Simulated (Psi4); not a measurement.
# H2Te (hydrogen telluride): M06-L/def2-TZVPPD (core potential)

What is the energy change on altering one bond length of H2Te (hydrogen telluride) at M06-L/def2-TZVPPD (core potential)? 

The calculation is run with Psi4 1.11.

### 1 The molecule

H2Te: 3 atoms, total charge 0, spin state singlet. SMILES: `[TeH2]`. Geometry: relaxed at PBE0-D4/def2-TZVP.

Bond lengths: Te1–H2 1.656 Å, Te1–H3 1.656 Å. Angles: H2–Te1–H3 90.4°.

### 2 Energy and forces at M06-L/def2-TZVPPD (core potential)

h2te.json

```json
{
  "schema_name": "qcschema_input",
  "schema_version": 1,
  "molecule": {
    "schema_name": "qcschema_molecule",
    "schema_version": 2,
    "symbols": ["Te", "H", "H"],
    "geometry": [1.09415143, -0.87683292, 0.48943907, 0.47564407, 2.19057052, 0.50285612, -1.59039351, -1.43638083, -1.01723957],
    "molecular_charge": 0,
    "molecular_multiplicity": 1,
    "fix_symmetry": "c1",
    "fix_com": true,
    "fix_orientation": true
  },
  "driver": "gradient",
  "model": {
    "method": "m06-l",
    "basis": "def2-TZVPPD"
  },
  "keywords": {
    "reference": "rks",
    "puream": true,
    "e_convergence": 1e-09,
    "d_convergence": 1e-08,
    "scf_type": "pk",
    "dft_radial_points": 99,
    "dft_spherical_points": 590,
    "scf_properties": ["WIBERG_LOWDIN_INDICES", "MULLIKEN_CHARGES", "QUADRUPOLE"]
  }
}
```

Started as:

```bash
psi4 --qcschema h2te.json -n 1 --memory 1600MB
```

stdout, shortened:

```text
[...]
    !!!  WARNING: ECP capability is in beta. Please check occupations closely.  !!!
[...]
  Running in c1 symmetry.
[...]
  Nuclear repulsion =   15.565328684050238
[...]
  Multiplicity = 1
[...]
  Nalpha       = 13
  Nbeta        = 13
[...]
    Number of basis functions: 93
[...]
   @RKS iter   1:  -268.88257485205486   -1.35258e+00   1.10687e-02 DIIS/ADIIS
[...]
   @RKS iter  12:  -269.38201132919153   -1.81899e-12   8.19250e-09 DIIS
[...]
    Orbital Energies [Eh]
    ---------------------
    Doubly Occupied:
       1A     -6.179969     2A     -4.328705     3A     -4.324794
       4A     -4.315626     5A     -1.550286     6A     -1.549686
       7A     -1.542138     8A     -1.538988     9A     -1.537530
      10A     -0.601121    11A     -0.361082    12A     -0.307318
      13A     -0.198926
[...]
  @RKS Final Energy:  -269.38201132919153
   => Energetics <=
    Nuclear Repulsion Energy =             15.5653286840502378
    One-Electron Energy =                -499.2534711697104512
    Two-Electron Energy =                 235.9683008120112504
    DFT Exchange-Correlation Energy =     -21.6621696555426055
    Empirical Dispersion Energy =           0.0000000000000000
    VV10 Nonlocal Energy =                  0.0000000000000000
    Total Energy =                       -269.3820113291915277
[...]
 Multipole Moments:
 ------------------------------------------------------------------------------------
     Multipole            Electronic (a.u.)      Nuclear  (a.u.)        Total (a.u.)
 ------------------------------------------------------------------------------------
 L = 1.  Multiply by 2.5417464519 to convert [e a0] to [Debye]
 Dipole X            :        -25.1575062           25.1448849           -0.0126213
 Dipole Y            :         20.2993330          -20.2898004            0.0095326
 Dipole Z            :        -11.2378653           11.2321542           -0.0057111
 Magnitude           :                                                    0.0168162
 L = 2.  Multiply by 1.3450342976 to convert [e a0^2] to [Debye ang]
 Quadrupole XX       :        -52.1549547           31.4876052          -20.6673495
 Quadrupole XY       :         19.9088736          -19.6989692            0.2099044
[...]
  Mulliken Charges: (a.u.)
   Center  Symbol    Alpha    Beta     Spin     Total
       1    TE    11.89666 11.89666  0.00000  0.20668
       2     H     0.55167  0.55167  0.00000 -0.10335
       3     H     0.55167  0.55167  0.00000 -0.10334
   Total alpha = 13.00000, Total beta = 13.00000, Total charge = -0.00000
  Wiberg Bond Indices using Orthogonal Lowdin Orbitals:
[...]
  -Total Gradient:
     Atom            X                  Y                   Z
    ------   -----------------  -----------------  -----------------
       1       -0.002822249784     0.002100704827    -0.001280634683
       2        0.000694814099    -0.002094592080     0.000137344399
       3        0.001984853201     0.000100294910     0.001078622321
[...]
```

The result, in JSON:

```text
{
 "driver": "gradient",
 "model": {
  "method": "m06-l",
  "basis": "def2-TZVPPD"
 },
 "success": true,
 "return_result": [-0.002822249784213998, 0.002100704827193517, -0.0012806346833962867, 0.0006948140990696641, -0.00209459208048271, 0.00013734439924694347, 0.001984853201132397, 0.00010029491033183499, 0.0010786223207027573],
 "properties": {
  "calcinfo_nbasis": 93,
  "calcinfo_nmo": 93,
  "calcinfo_nalpha": 13,
  "calcinfo_nbeta": 13,
  "calcinfo_natom": 3,
  "nuclear_repulsion_energy": 15.565328684050238,
  "return_energy": -269.3820113291915,
  "return_gradient": [-0.002822249784213998, 0.002100704827193517, -0.0012806346833962867, 0.0006948140990696641, -0.00209459208048271, 0.00013734439924694347, 0.001984853201132397, 0.00010029491033183499, 0.0010786223207027573],
  "scf_one_electron_energy": -499.25347116971045,
  "scf_two_electron_energy": 235.96830081201125,
  "scf_xc_energy": -21.662169655542606,
  "scf_dipole_moment": [-0.012621279298681287, 0.009532574915620984, -0.0057110650982803435],
  "scf_total_energy": -269.3820113291915,
  "scf_total_gradient": [-0.002822249784213998, 0.002100704827193517, -0.0012806346833962867, 0.0006948140990696641, -0.00209459208048271, 0.00013734439924694347, 0.001984853201132397, 0.00010029491033183499, 0.0010786223207027573],
  "scf_iterations": 12
 }
}
```

Wall time 17 s (1 thread of Intel Xeon 6975P-C (Granite Rapids), shared host); peak memory 0.9 GiB.

### 3 The distorted shape, same level

h2te.xyz

```xyz
3
H2Te
Te     0.742645    -1.275574     0.255450
H      0.251700     1.159200     0.266100
H     -0.677955    -1.571674    -0.541850
```

h2te_ase.py

```python
import numpy as np
from ase.calculators.psi4 import Psi4
from ase.io import read

atoms = read('h2te.xyz')
calc = Psi4(atoms=atoms, method='m06-l', basis='def2-TZVPPD', memory='1600MB', num_threads=1, charge=0, multiplicity=1, label='psi4-calc')
calc.psi4.set_options({'puream': True, 'e_convergence': 1e-09, 'd_convergence': 1e-08, 'scf_type': 'pk', 'dft_radial_points': 99, 'dft_spherical_points': 590})
atoms.calc = calc

forces = atoms.get_forces()
print(f'energy: {atoms.get_potential_energy():.6f} eV')
print('forces / eV A^-1')
print(np.round(forces, 5))
```

Started as:

```bash
python h2te_ase.py
```

psi4-calc.dat, shortened:

```text
[...]
    !!!  WARNING: ECP capability is in beta. Please check occupations closely.  !!!
[...]
  Running in c1 symmetry.
[...]
  Nuclear repulsion =   12.960325250207358
[...]
  Multiplicity = 1
[...]
  Nalpha       = 13
  Nbeta        = 13
[...]
    Number of basis functions: 93
[...]
   @RKS iter   1:  -268.42603323710318   -1.01549e+00   1.24963e-02 ADIIS/DIIS
[...]
   @RKS iter  14:  -269.30741420243379   -1.02887e-11   8.66826e-09 DIIS
[...]
    Orbital Energies [Eh]
    ---------------------
    Doubly Occupied:
       1A     -6.200200     2A     -4.351072     3A     -4.344770
       4A     -4.333346     5A     -1.570880     6A     -1.570373
       7A     -1.561454     8A     -1.556878     9A     -1.554895
      10A     -0.589970    11A     -0.339489    12A     -0.277281
      13A     -0.205142
[...]
  @RKS Final Energy:  -269.30741420243379
   => Energetics <=
    Nuclear Repulsion Energy =             12.9603252502073580
    One-Electron Energy =                -493.7309976341155675
    Two-Electron Energy =                 233.0066651843675913
    DFT Exchange-Correlation Energy =     -21.5434070028931721
    Empirical Dispersion Energy =           0.0000000000000000
    VV10 Nonlocal Energy =                  0.0000000000000000
    Total Energy =                       -269.3074142024337903
[...]
 Multipole Moments:
 ------------------------------------------------------------------------------------
     Multipole            Electronic (a.u.)      Nuclear  (a.u.)        Total (a.u.)
 ------------------------------------------------------------------------------------
 L = 1.  Multiply by 2.5417464519 to convert [e a0] to [Debye]
 Dipole X            :          2.9388436           -2.8947913            0.0440523
 Dipole Y            :         -3.5673333            3.2387492           -0.3285841
 Dipole Z            :          1.1779046           -1.1912812           -0.0133766
 Magnitude           :                                                    0.3317937
[...]
  -Total Gradient:
     Atom            X                  Y                   Z
    ------   -----------------  -----------------  -----------------
       1        0.006967745627    -0.051503849336    -0.002062941643
       2       -0.009897091520     0.051981564267     0.000541629559
       3        0.002804240627    -0.000429863393     0.001459436928
[...]
```

The script printed:

```text
energy: -7328.228007 eV
forces / eV A^-1
[[-0.3583   2.64843  0.10608]
 [ 0.50893 -2.673   -0.02785]
 [-0.1442   0.0221  -0.07505]]
```

Wall time 16 s (1 thread of Intel Xeon 6975P-C (Granite Rapids), shared host); peak memory 0.85 GiB.

### 4 What came out

Level: M06-L/def2-TZVPPD (core potential).

| quantity | value |
| --- | --- |
| first shape: total energy | -269.38201 Eh |
| first shape: dipole moment | 0.04 D |
| first shape: HOMO energy | -5.41 eV |
| first shape: LUMO energy | -1.15 eV |
| first shape: HOMO–LUMO gap | 4.27 eV |
| first shape: largest force on an atom | 0.193 eV/Å |
| distorted shape: total energy | -269.30741 Eh |
| distorted shape: dipole moment | 0.84 D |
| distorted shape: HOMO energy | -5.58 eV |
| distorted shape: LUMO energy | -4.06 eV |
| distorted shape: HOMO–LUMO gap | 1.53 eV |
| distorted shape: largest force on an atom | 2.721 eV/Å |
| energy change with the Te1–H2 bond stretched from 1.656 to 2.484 Å | 2.030 eV |

One bond (distorted shape) is far stretched, which a spin-restricted single reference describes badly; a broken-symmetry solution may lie lower. With the Te1–H2 bond stretched from 1.656 to 2.484 Å the energy rises by 2.03 eV (196 kJ/mol). The first shape isn't relaxed at this level, so the change isn't measured from a minimum. A restricted reference can't describe the breaking bond well at this length.
